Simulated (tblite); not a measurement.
# CH5B3F2N3: the cost of one run

Programs: tblite 0.8.0 and PySCF 2.14.0. All values are calculated, for the isolated system unless a continuum is named. Atoms count from 0, parts from 1.

## 1. The system as given

14 atoms, charge 0, multiplicity 2; geometry: distance geometry start.

## 2. Geometry optimisation with GFN2-xTB

Job settings and geometry (Å):

```
{"job": {"kind": "relax", "xc": "GFN2-xTB", "basis": "xTB"}, "charge": 0, "multiplicity": 2}
N     -0.156909     1.510219    -0.172041
B      1.055705     1.046139     0.639251
N      1.908583    -0.150968     0.197629
B      0.875953    -1.233979    -0.185535
N     -0.077150    -0.808705    -1.302153
B     -0.897557     0.326638    -0.707097
C     -2.308116    -0.105493    -0.107343
F     -2.595582     0.550140     1.054592
F     -2.304488    -1.469011     0.185802
H      0.118750     2.224116    -0.876933
H      0.932759     1.144941     1.809666
H      2.446868    -0.574776     1.021327
H      0.550417    -1.984894     0.650014
H      0.456884    -0.451757    -2.131319
```

With the program's defaults for keys left out, this is: GFN2-xTB geometry optimisation, gas phase.

Command:

```console
> OMP_NUM_THREADS=1 python cluster_run.py task.json out
```

One launch serves the whole session: the jobs run in the order shown.

**Question.** How long does this first job take on 1 thread of Arm Neoverse V2, shared host?

About 1.8 s.
